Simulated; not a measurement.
# NiI3: one candidate structure, part 3 of 3

Aim: relax NiI3 from this start, ReO3 type (Pm-3m, No. 221), and see where it ends.

DFT PBE, scalar-relativistic, plane waves, PAW. Earlier steps stand in the parts before.

## (4) Second relaxation, mesh chosen anew

input.yaml reads:

```yaml
crystal:
  lattice:
    - [5.3378342431, 0.0, 0.0]
    - [0.0, 5.3378342431, 0.0]
    - [0.0, 0.0, 5.3378342431]
  atoms:
    - { symbol: Ni, position: [0.0, 0.0, 0.0] }
    - { symbol: I, position: [0.5, 0.0, 0.0] }
    - { symbol: I, position: [0.0, 0.5, 0.0] }
    - { symbol: I, position: [0.0, 0.0, 0.5] }
basis:
  ecutwfc: 420
kpoints:
  mp_grid: { grid: [10, 10, 10] }
hamiltonian:
  xc: pbe
scf:
  occupations: { method: gaussian, width: 0.1 }
output:
  forces: true
  stress: true
  eigenvalues: true
relax:
  adjacent_minimum: "off"
  f_tol: 0.01
  max_steps: 80
  cell: { stress_tol: 0.05 }
```

Command:

```bash
$ dft run input.yaml --threads 1 --pin off --max-ram 2560MiB --backend cpu --events-out ev --progress --plain --runs-dir out
```

Standard output, cut to the lines that bear on the results:

```text
Warning: RAYON_NUM_THREADS=1 ignored (pool sized by the plan → 1); use --threads N
[...]
Pseudopotentials: kind: paw
Pseudopotential: Ni, paw, valence charge 18, recommended cutoff 420 eV (normal), Ni.paw
Pseudopotential: I, paw, valence charge 17, recommended cutoff 420 eV (normal), I.paw
Functional definition: PBE
[...]
Crystal: 4 atoms, lattice volume = 152.088 Å³
[...]
--- Relaxed structure (1 steps of the walk, 1 accepted, 1 SCFs on fresh bases) ---
  F+E_penalty+E_count = -28377.95279198 eV   max|allowed force component| = 1.146e-29 eV/Å   (the final SCF, on the basis selected at the relaxed cell)
  cell:  # Å, volume = 152.0881 Å³
    - [5.3378342431, 0.0, 0.0]
    - [0.0, 5.3378342431, 0.0]
    - [0.0, 0.0, 5.3378342431]
  atoms:
    - { symbol: Ni, position: [0.0, 0.0, 0.0] }
    - { symbol: I, position: [0.5, 0.0, 0.0] }
    - { symbol: I, position: [0.0, 0.5, 0.0] }
    - { symbol: I, position: [0.0, 0.0, 0.5] }
```

Wall time 38 s (1 thread of Arm Neoverse V2, shared host); peak memory 0.55 GiB.

The steps of the relaxation:

| step | energy from step 1 (eV/cell) | largest force component (eV/Å) | pressure (GPa) | volume (Å³) |
| --- | --- | --- | --- | --- |
| 1 | 0.0000 | 0.0000 | -0.02 | 152.09 |
| 2 | 0.0000 | 0.0000 | -0.02 | 152.09 |

Step 1 is the start. Step 2 repeats the geometry before it on a plane-wave basis chosen anew for that cell, so its energy need not be comparable with the rows above.

|  | before | after | change |
| --- | --- | --- | --- |
| a (Å) | 5.338 | 5.338 | 0.0 % |
| b (Å) | 5.338 | 5.338 | 0.0 % |
| c (Å) | 5.338 | 5.338 | 0.0 % |
| volume (Å³/atom) | 38.02 | 38.02 | 0.0 % |
| shortest distance (Å) | 2.669 | 2.669 | 0.0 % |
| space group (0.01 Å) | Pm-3m | Pm-3m | same |

The run keeps the 48 symmetry operations of the start, so it could not have lowered the symmetry.

## (5) Results

The summary covers parts 1 to 3. Changes of volume or cell count from the first structure of part 1.

Formation energies count from the elements, computed with the same settings in runs not shown here.

```
                          quantity                                                                      value
                              cell  a = 5.338 Å, b = 5.338 Å, c = 5.338 Å, α = 90.00°, β = 90.00°, γ = 90.00°
                       space group                                                            Pm-3m (No. 221)
                            volume                                                              38.02 Å³/atom
                   gap on the mesh                                                               none (metal)
formation energy from the elements                                                             +0.126 eV/atom
```

What this shows: The space group stayed Pm-3m, and from the first guess the volume went from 43.34 to 38.02 Å³/atom. The formation energy of +0.13 eV/atom is positive, so the elements lie lower than this structure; another structure of the compound can lie lower. The runs treat I without spin-orbit coupling. A spin-polarised run here lost its starting moments, which speaks against magnetism, though one start doesn't rule it out.
